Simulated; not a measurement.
# Al8Ga12N20 interface cell: levels of theory, part 2 of 2

Aim: for Al8Ga12N20 interface cell, compare levels of theory; the runs are relaxing cell and atoms and single point.

DFT PBEsol, scalar-relativistic, plane waves, PAW, and further levels as typed in the inputs.

### Step 3. Single point: PBE

It takes the final geometry of step 2.

Contents of input.yaml:

```yaml
crystal:
  lattice:
    - [3.19, 0.0, 0.0]
    - [0.0, 5.19, 0.0]
    - [0.0, 0.0, 27.1012806805]
  atoms:
    - { symbol: Ga, position: [0.0, 0.0018499287, -0.0042087085] }
    - { symbol: "N", position: [0.0, 0.3804864076, -0.0047581668] }
    - { symbol: Ga, position: [0.5, 0.5019764706, 0.0294795366] }
    - { symbol: "N", position: [0.5, 0.8795697809, 0.0297063501] }
    - { symbol: Ga, position: [0.5, 0.0032297658, 0.097452848] }
    - { symbol: "N", position: [0.5, 0.3798246164, 0.0973580971] }
    - { symbol: Ga, position: [0.0, 0.5032530649, 0.1311440648] }
    - { symbol: "N", position: [0.0, 0.8798104444, 0.1311978752] }
    - { symbol: Ga, position: [0.0, 0.0032574898, 0.1989984503] }
    - { symbol: "N", position: [0.0, 0.3798324845, 0.1989704672] }
    - { symbol: Ga, position: [0.5, 0.5032519659, 0.2327543051] }
    - { symbol: "N", position: [0.5, 0.8798216665, 0.2327655853] }
    - { symbol: Ga, position: [0.5, 0.0032519659, 0.3005790282] }
    - { symbol: "N", position: [0.5, 0.3798216665, 0.300567748] }
    - { symbol: Ga, position: [0.0, 0.5032574898, 0.334334883] }
    - { symbol: "N", position: [0.0, 0.8798324845, 0.3343628661] }
    - { symbol: Ga, position: [0.0, 0.0032530649, 0.4021892685] }
    - { symbol: "N", position: [0.0, 0.3798104444, 0.4021354581] }
    - { symbol: Ga, position: [0.5, 0.5032297658, 0.4358804853] }
    - { symbol: "N", position: [0.5, 0.8798246164, 0.4359752362] }
    - { symbol: Ga, position: [0.5, 0.0019764706, 0.5038537967] }
    - { symbol: "N", position: [0.5, 0.3795697809, 0.5036269832] }
    - { symbol: Ga, position: [0.0, 0.5018499287, 0.5375420418] }
    - { symbol: "N", position: [0.0, 0.8804864076, 0.5380915001] }
    - { symbol: Al, position: [0.0, -0.0021542327, 0.6041806246] }
    - { symbol: "N", position: [0.0, 0.3711888191, 0.6054839001] }
    - { symbol: Al, position: [0.5, 0.4972347187, 0.63636706] }
    - { symbol: "N", position: [0.5, 0.8720329125, 0.6354831211] }
    - { symbol: Al, position: [0.5, -0.0041462578, 0.7016887285] }
    - { symbol: "N", position: [0.5, 0.3719404845, 0.7024410825] }
    - { symbol: Al, position: [0.0, 0.4957960061, 0.7339541267] }
    - { symbol: "N", position: [0.0, 0.8719434635, 0.7332287388] }
    - { symbol: Al, position: [0.0, -0.0042039939, 0.7993792066] }
    - { symbol: "N", position: [0.0, 0.3719434635, 0.8001045945] }
    - { symbol: Al, position: [0.5, 0.4958537422, 0.8316446048] }
    - { symbol: "N", position: [0.5, 0.8719404845, 0.8308922508] }
    - { symbol: Al, position: [0.5, -0.0027652813, 0.8969662733] }
    - { symbol: "N", position: [0.5, 0.3720329125, 0.8978502122] }
    - { symbol: Al, position: [0.0, 0.4978457673, 0.9291527087] }
    - { symbol: "N", position: [0.0, 0.8711888191, 0.9278494332] }
scf:
  occupations: { method: fixed }
  n_extra_bands: 4
output:
  eigenvalues: true
kpoints:
  mp_grid: { grid: [6, 4, 1] }
hamiltonian:
  xc: pbe
```

The run is started by

```console
$ dft run input.yaml --threads 4 --pin off --max-ram 11776MiB --backend cpu --events-out ev --progress --plain --runs-dir out
```

The program printed, shortened:

```text
Warning: RAYON_NUM_THREADS=4 ignored (pool sized by the plan → 4); use --threads N
scf.n_extra_bands = 4 over 140 filled bands (N_el = 280.0): the run solves 144 bands
[...]
Pseudopotentials: kind: paw
Pseudopotential: Ga, paw, valence charge 13, recommended cutoff 420 eV (normal), Ga.paw
Pseudopotential: N, paw, valence charge 5, recommended cutoff 420 eV (normal), N.paw
Pseudopotential: Al, paw, valence charge 3, recommended cutoff 420 eV (normal), Al.paw
Functional definition: PBE
[...]
Crystal: 40 atoms, lattice volume = 448.692 Å³
Basis set: ecut = 420 eV, 8793 PW (Γ)
Bands: 144, of which v1, the nominal top of the filled ones, is band 140 counted from 1 (139 counted from 0)
Symmetry: 4 space group operations
Space group: Pmc21 (ITA 26), of the structure as read, at distance tolerance 7.7e-5 Å
k-points: 12 of 24 (time reversal used)
[...]
SCF iter   1: F=—  HF=-57408.590239 eV  |F-HF|=—  |Δ(HF+E_count)|=         —  Δρ=9.71e-4  dr2=1.85e-2  ethr=1.77e-3  ⟨swp⟩=5.2  Hψ=6980  notcnv=0  defer=13
[...]
SCF iter   8: F=-57408.590316 eV  HF=-57408.590316 eV  |F-HF|=6.98e-9  |Δ(HF+E_count)|=   2.23e-8  Δρ=1.78e-6  dr2=1.77e-8  ethr=3.57e-11  ⟨swp⟩=7.2  Hψ=5633  notcnv=0
[...]
SCF converged after 8 iterations
Free energy (F): -57408.590316 eV
[...]
E sigma→0 (E₀):  -57408.590316 eV
Fermi energy:    8.714111 eV
[...]
--- Band table (eV; the first three rows and the last of 12) ---
[...]
```

It took 65 s on 4 threads of AMD EPYC (Zen 3), shared host; peak memory 1.8 GiB.

### Step 4. Single point: r2SCAN

It takes the final geometry of step 2.

Edit input.yaml of step 3 so:

```diff
@@ -54,2 +54,2 @@
 hamiltonian:
-  xc: pbe
+  xc: r2scan
```

The run is started by

```console
$ dft run input.yaml --threads 4 --pin off --max-ram 11776MiB --backend cpu --events-out ev --progress --plain --runs-dir out
```

The program printed, shortened:

```text
Warning: RAYON_NUM_THREADS=4 ignored (pool sized by the plan → 4); use --threads N
scf.n_extra_bands = 4 over 140 filled bands (N_el = 280.0): the run solves 144 bands
[...]
[... 1 set-up line as earlier in the session ...]
Pseudopotential: Ga, paw, valence charge 13, recommended cutoff 500 eV (meta_gga), Ga.paw
Pseudopotential: N, paw, valence charge 5, recommended cutoff 500 eV (meta_gga), N.paw
Pseudopotential: Al, paw, valence charge 3, recommended cutoff 500 eV (meta_gga), Al.paw
Functional definition: r2SCAN
[...]
Crystal: 40 atoms, lattice volume = 448.692 Å³
Basis set: ecut = 500 eV, 11379 PW (Γ), exchange–correlation on 96×160×800 points (64 copies of the dense FFT grid, shifted against one another)
Bands: 144, of which v1, the nominal top of the filled ones, is band 140 counted from 1 (139 counted from 0)
[... 2 set-up lines as earlier in the session ...]
k-points: 12 of 24 (time reversal used)
[...]
SCF iter   1: F=—  HF=-57543.114044 eV  |F-HF|=—  |Δ(HF+E_count)|=         —  Δρ=1.06e-2  dr2=2.61e-1  dr2_τ=2.23e0  ethr=1.77e-3  ⟨swp⟩=4.8  Hψ=7143  notcnv=0  defer=14
[...]
SCF iter   9: F=-57544.003802 eV  HF=-57544.003802 eV  |F-HF|=7.27e-9  |Δ(HF+E_count)|=   2.28e-8  Δρ=1.52e-6  dr2=1.16e-8  dr2_τ=7.62e-10  ethr=3.57e-11  ⟨swp⟩=3.0  Hψ=4737  notcnv=0
[...]
SCF converged after 9 iterations
Free energy (F): -57544.003802 eV
[...]
E sigma→0 (E₀):  -57544.003802 eV
Fermi energy:    8.463468 eV
[...]
--- Band table (eV; the first three rows and the last of 12) ---
[...]
```

Wall time 2.1 min (4 threads of AMD EPYC (Zen 3), shared host); peak memory 2.7 GiB.

### Step 5. Results

This closing draws on all 2 parts.

| step | level | energy (eV) | gap on the mesh (eV) | time |
| --- | --- | --- | --- | --- |
| 2 | PBEsol | -56721.378 | 2.18 | 9.4 min |
| 3 | PBE | -57408.590 | 2.23 | 65 s |
| 4 | r2SCAN | -57544.004 | 2.66 | 2.1 min |

Totals of different systems or levels have different zeros; only balanced differences at one level mean anything.

The gap on the mesh runs from 2.18 eV with PBEsol to 2.66 eV with r2SCAN.

These are semilocal Kohn-Sham gaps, which aren't the measured quantity. Such gaps usually fall short of the measured ones.
